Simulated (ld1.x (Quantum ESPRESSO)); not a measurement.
# Changing the settings of a PAW potential for H

Aim: generate and test one potential in full, then change one design choice at a time and see what happens to hardness, ghosts and transferability.

The numbers are computed with ld1.x (Quantum ESPRESSO) 7.5 (LDA (PZ), scalar-relativistic, spin-unpolarised reference atom).

## 1. Starting point

Typed settings, in words:

| Property | Result |
| --- | --- |
| element | hydrogen (H, Z = 1) |
| type | PAW |
| frozen core | none |
| valence charge | 1 |
| reference configuration | 1s1 |
| partial waves | 1s (bound): rcut 1.40, rcutus 1.60 bohr; 1s channel at 1.35 Ry: rcut 1.40, rcutus 1.60 bohr; 2p channel at 0.05 Ry: rcut 1.10, rcutus 1.50 bohr |
| local potential | all-electron potential smoothed inside 1.55 bohr (lloc = -1) |
| core correction | not asked for |
| augmentation charge | GAUSS, radius 0.85 bohr |

The outer shells as boxes (Hund's rule for the drawing; the calculation is spin-unpolarised):

```
1s [↑ ]
```

The nodes and maxima of the atom's own shells, from an earlier all-electron run, set the scale for the radii.

All-electron outer shells of the reference configuration (LDA (PZ), scalar-relativistic, ld1.x):

```json
{"shell": "1s", "level (eV)": "-6.36", "outermost node (bohr)": "–", "outermost maximum (bohr)": "1.05"}
```

## 2. Generation of the first potential

Contents of H.in:

```
 &input
   title='H', zed=1., rel=1, dft='PZ', iswitch=3,
   config='1s1 2p-2',
   nld=2, rlderiv=1.75, eminld=-2.0, emaxld=5.0, deld=0.02
 /
 &inputp
   pseudotype=3, lpaw=.true., tm=.true., lloc=-1, rcloc=1.55,
   nlcc=.false.,
   which_augfun='GAUSS', rmatch_augfun=0.85,
   file_pseudopw='H.UPF', file_wfcaegen='ae.wfc', file_wfcncgen='nc.wfc', file_beta='beta', file_chi='chi', file_wfcusgen='us.wfc'
 /
3
1S  1  0   1.00   0.00  1.40  1.60  0.0
1S  1  0   0.00   1.35  1.40  1.60  0.0
2P  2  1  -2.00   0.05  1.10  1.50  0.0
 &test
   configts(1)='1s1'
 /
```

On the command line:

```console
$ ld1.x < H.in > H.out
```

The output, H.out (without the banner and most projector matrices):

```text
     Program LD1 v.7.5

     !!!!!!!!!!!!!!!!!!! WARNING !!!!!!!!!!!!!!!!!!!!!!!
     Message from routine ld1_readin:
     US requires at least two energies per channel 2P
     !!!!!!!!!!!!!!!!!!!!!!!!!!!!!!!!!!!!!!!!!!!!!!!!!!!
     --------------------------- All-electron run ----------------------------

     H
     scalar relativistic calculation

     atomic number is  1.00
     dft =PZ   lsd =0 sic =0 latt =0  beta=0.20 tr2=1.0E-14
     Exchange-correlation= PZ
                           (   1   1   0   0   0   0   0)
     mesh = 929 r(mesh) =  99.48432 a.u. xmin = -7.00 dx = 0.01250
     1 Ry =  13.60569312 eV, c = 137.03599908

     n l     nl                  e(Ry)          e(Ha)          e(eV)
     1 0     1S 1( 1.00)        -0.4673        -0.2337        -6.3583

     final scf error:  5.8E-15 reached in  16 iterations

     Etot =      -0.891795 Ry,      -0.445897 Ha,     -12.133489 eV

     Ekin =       0.849687 Ry,       0.424844 Ha,      11.560585 eV
     Encl =      -1.841622 Ry,      -0.920811 Ha,     -25.056546 eV
     Eh   =       0.565570 Ry,       0.282785 Ha,       7.694965 eV
     Exc  =      -0.465430 Ry,      -0.232715 Ha,      -6.332492 eV

     normalization and overlap integrals

     s(1S/1S) =  1.000000  <r> =   1.6733  <r2> =    3.8158  r(max) =   1.0513

     ------------------------ End of All-electron run ------------------------

     --------------------- Generating PAW atomic setup --------------------

      Generating local potential from pseudized AE potential:
      Matching radius rcloc =   1.5500

      Local pseudo, rcloc= 1.568 Estimated cut-off energy=     9.38 Ry

      Computing core charge for PAW:
      Integrated core pseudo-charge :   0.00
      Wfc-us  1S rcutus= 1.608  Estimated cut-off energy=    17.89 Ry
      Wfc-us  1S rcutus= 1.608  Estimated cut-off energy=    33.31 Ry
      Wfc-us  2P rcutus= 1.492  Estimated cut-off energy=    30.93 Ry

     Required augmentation: GAUSS   radius:    0.850000
     Message from routine us2paw:
     GAUSS augmentation functions are ususally harder than BESSEL; use BESSEL instead unless you have discontinuity in local potential

     Estimated PAW energy =   -0.891795 Ryd

     The PAW screened D coefficients
    -0.28661    -0.23535     0.00000
    -0.23535    -0.22079     0.00000
     0.00000     0.00000    -0.02034

     The PAW descreened D coefficients (US)
    -0.18104    -0.15147     0.00000
    -0.15147    -0.15429     0.00000
     0.00000     0.00000    -0.02216

     ------------------- End of pseudopotential generation -------------------

     [... the all-electron block is printed once more ...]


     Computing logarithmic derivative in   1.74415
     Computing logarithmic derivative in   1.74415
     Computing the partial wave expansion
     R is outside the sphere for l=    0 j= 0.00
     R is outside the sphere for l=    0 j= 0.00
     R is outside the sphere for l=    1 j= 0.00

     ---------------------- Testing the pseudopotential ----------------------

     H
     scalar relativistic calculation

     atomic number is  1.00   valence charge is  1.00
     dft = SLA  PZ   NOGX NOGC   lsd =0 sic =0 latt =0  beta=0.20 tr2=1.0E-14
     mesh = 929 r(mesh) =  99.48432 xmin = -7.00 dx = 0.01250

     n l     nl             e AE (Ry)        e PS (Ry)    De AE-PS (Ry)
     1 0     1S   1( 1.00)       -0.46733       -0.46733        0.00000

     eps = 1.2E-16  iter =  3

     Etot =      -0.891795 Ry,      -0.445897 Ha,     -12.133489 eV
     Etotps =    -0.891796 Ry,      -0.445898 Ha,     -12.133501 eV

     Ekin =       0.849687 Ry,       0.424843 Ha,      11.560574 eV
     Encl =      -1.841622 Ry,      -0.920811 Ha,     -25.056547 eV
     Ehrt =       0.565569 Ry,       0.282785 Ha,       7.694963 eV
     Ecxc =      -0.465429 Ry,      -0.232715 Ha,      -6.332490 eV

     ---------------------- End of pseudopotential test ----------------------
```

Wall time 0.47 s (1 thread, shared host). This counts the later configuration tests of the new file too.

Partial waves on a coarse radial grid (AE all-electron, PS pseudo):

```tsv
r (bohr)	1s AE	1s PS
0.080	0.1367	0.0875
0.160	0.2524	0.1733
0.240	0.3495	0.2557
0.320	0.4303	0.3333
0.400	0.4967	0.4047
0.480	0.5507	0.4689
0.560	0.5939	0.5252
0.640	0.6276	0.5729
0.720	0.6531	0.6120
0.800	0.6717	0.6425
0.880	0.6841	0.6650
0.960	0.6914	0.6799
1.040	0.6942	0.6882
1.120	0.6932	0.6906
1.200	0.6889	0.6883
1.280	0.6819	0.6821
1.360	0.6726	0.6729
1.440	0.6614	0.6616
1.520	0.6487	0.6487
1.600	0.6346	0.6346
1.680	0.6195	0.6195
1.760	0.6035	0.6035
1.840	0.5870	0.5870
1.920	0.5699	0.5699
2.000	0.5526	0.5526
2.080	0.5351	0.5351
```

## 3. Transferability test

Contents of H.test.in:

```
 &input
   title='H', zed=1., rel=1, dft='PZ', iswitch=2,
   config='1s1 2p-2'
 /
 &test
   file_pseudo='H.UPF', nconf=4,
   configts(1)='1s1',
   configts(2)='1s0.5',
   configts(3)='1s1', lsdts(3)=1,
   configts(4)='1s0.5', lsdts(4)=1
 /
```

On the command line:

```console
$ ld1.x < H.test.in > H.test.out
```

H.test.out, the pseudopotential blocks:

```text
     ---------------------- Testing the pseudopotential ----------------------

     H
     scalar relativistic calculation

     atomic number is  1.00   valence charge is  1.00
     dft =SLA  PZ   NOGX NOGC   lsd =0 sic =0 latt =0  beta=0.20 tr2=1.0E-14
     mesh = 929 r(mesh) =  99.48432 xmin = -7.00 dx = 0.01250

     n l     nl             e AE (Ry)        e PS (Ry)    De AE-PS (Ry)
     1 0     1S   1( 1.00)       -0.46733       -0.46733        0.00000

     eps = 1.2E-16  iter =  3

     Etot =      -0.891795 Ry,      -0.445897 Ha,     -12.133489 eV
     Etotps =    -0.891796 Ry,      -0.445898 Ha,     -12.133501 eV

     Ekin =       0.849687 Ry,       0.424843 Ha,      11.560574 eV
     Encl =      -1.841622 Ry,      -0.920811 Ha,     -25.056547 eV
     Ehrt =       0.565569 Ry,       0.282785 Ha,       7.694963 eV
     Ecxc =      -0.465429 Ry,      -0.232715 Ha,      -6.332490 eV

     ---------------------- End of pseudopotential test ----------------------

     ---------------------- Testing the pseudopotential ----------------------

     H
     scalar relativistic calculation

     atomic number is  1.00   valence charge is  1.00
     dft =SLA  PZ   NOGX NOGC   lsd =0 sic =0 latt =0  beta=0.20 tr2=1.0E-14
     mesh = 929 r(mesh) =  99.48432 xmin = -7.00 dx = 0.01250

     n l     nl             e AE (Ry)        e PS (Ry)    De AE-PS (Ry)
     1 0     1S   1( 0.50)       -0.90669       -0.90669        0.00000

     eps = 2.4E-15  iter =  4

     Etot =      -0.550411 Ry,      -0.275205 Ha,      -7.488722 eV
     Etotps =    -0.550411 Ry,      -0.275205 Ha,      -7.488718 eV
     dEtot_ae =       0.341384 Ry
     dEtot_ps =       0.341385 Ry,   Delta E=      -0.000001 Ry

     Ekin =       0.530475 Ry,       0.265237 Ha,       7.217478 eV
     Encl =      -1.030013 Ry,      -0.515007 Ha,     -14.014042 eV
     Ehrt =       0.161205 Ry,       0.080602 Ha,       2.193305 eV
     Ecxc =      -0.212077 Ry,      -0.106039 Ha,      -2.885459 eV

     ---------------------- End of pseudopotential test ----------------------

     ---------------------- Testing the pseudopotential ----------------------

     H
     scalar relativistic calculation

     atomic number is  1.00   valence charge is  1.00
     dft =SLA  PZ   NOGX NOGC   lsd =1 sic =0 latt =0  beta=0.20 tr2=1.0E-14
     mesh = 929 r(mesh) =  99.48432 xmin = -7.00 dx = 0.01250

     n l     nl             e AE (Ry)        e PS (Ry)    De AE-PS (Ry)
     1 0     1S   1( 1.00)       -0.53831       -0.53831        0.00000
     1 0     1S   2( 0.00)       -0.16664       -0.16665        0.00000

     eps = 6.1E-15  iter =  7

     Etot =      -0.957710 Ry,      -0.478855 Ha,     -13.030310 eV
     Etotps =    -0.957711 Ry,      -0.478856 Ha,     -13.030325 eV
     dEtot_ae =      -0.065915 Ry
     dEtot_ps =      -0.065915 Ry,   Delta E=       0.000000 Ry

     Ekin =       0.932896 Ry,       0.466448 Ha,      12.692698 eV
     Encl =      -1.930867 Ry,      -0.965434 Ha,     -26.270784 eV
     Ehrt =       0.596834 Ry,       0.298417 Ha,       8.120340 eV
     Ecxc =      -0.556574 Ry,      -0.278287 Ha,      -7.572579 eV

     ---------------------- End of pseudopotential test ----------------------

     ---------------------- Testing the pseudopotential ----------------------

     H
     scalar relativistic calculation

     atomic number is  1.00   valence charge is  1.00
     dft =SLA  PZ   NOGX NOGC   lsd =1 sic =0 latt =0  beta=0.20 tr2=1.0E-14
     mesh = 929 r(mesh) =  99.48432 xmin = -7.00 dx = 0.01250

     n l     nl             e AE (Ry)        e PS (Ry)    De AE-PS (Ry)
     1 0     1S   1( 0.50)       -0.98125       -0.98126        0.00000
     1 0     1S   2( 0.00)       -0.63617       -0.63619        0.00001

     eps = 8.0E-16  iter =  7

     Etot =      -0.578861 Ry,      -0.289430 Ha,      -7.875804 eV
     Etotps =    -0.578859 Ry,      -0.289430 Ha,      -7.875781 eV
     dEtot_ae =       0.312934 Ry
     dEtot_ps =       0.312937 Ry,   Delta E=      -0.000003 Ry

     Ekin =       0.566877 Ry,       0.283439 Ha,       7.712758 eV
     Encl =      -1.064648 Ry,      -0.532324 Ha,     -14.485278 eV
     Ehrt =       0.167249 Ry,       0.083624 Ha,       2.275532 eV
     Ecxc =      -0.248337 Ry,      -0.124168 Ha,      -3.378793 eV

     ---------------------- End of pseudopotential test ----------------------
```

The tests as a table, with energies relative to 1s1. Spin-polarised rows fill open shells by Hund's rule and count from the unpolarised reference.

| valence configuration | charge | ΔE all-electron (eV) | error AE − PS (meV) |
| --- | --- | --- | --- |
| 1s0.5 | +0.5 | 4.645 | 0.0 |
| 1s1 (spin-polarised) | 0 | -0.897 | 0.0 |
| 1s0.5 (spin-polarised) | +0.5 | 4.258 | 0.0 |

## 4. Logarithmic derivatives

Taken from the files of the generation run. The phase is arctan(r·u′/u) with u = r·R, unwrapped, with energies in Ry. A pole is an energy at which the radial function vanishes at the test radius. The pseudo phase is shifted by a multiple of π to meet the all-electron one at the reference energy. Levels narrower than the energy grid can be missing from the poles. The last column is the largest difference on the grid between −1 and +1 Ry.

| channel | radius (bohr) | reference (Ry) | poles AE | poles PS | window around the reference with phases within 0.05 rad (Ry) | largest difference near zero (rad) |
| --- | --- | --- | --- | --- | --- | --- |
| s | 1.74 | -0.47 | 0.81 | 0.81 | the whole range | 0.000 |
| p | 1.74 | 0.05 | none | none | the whole range | 0.000 |

Phases (rad) along the scan:

```tsv
E (Ry)	p AE	p PS	s AE	s PS
-2.00	1.209	1.209	1.052	1.052
-1.52	1.173	1.173	0.902	0.902
-1.04	1.126	1.126	0.560	0.560
-0.56	1.060	1.060	-0.315	-0.315
-0.08	0.965	0.965	-1.123	-1.123
0.40	0.815	0.815	-1.437	-1.437
0.88	0.557	0.557	-1.588	-1.588
1.36	0.110	0.111	-1.687	-1.687
1.84	-0.469	-0.467	-1.768	-1.768
2.32	-0.908	-0.905	-1.850	-1.850
2.80	-1.161	-1.158	-1.948	-1.948
3.28	-1.311	-1.308	-2.083	-2.083
3.76	-1.409	-1.406	-2.301	-2.300
4.24	-1.478	-1.475	-2.695	-2.691
4.72	-1.532	-1.528	-3.310	-3.302
```

(Part 1 of 2 ends here.)
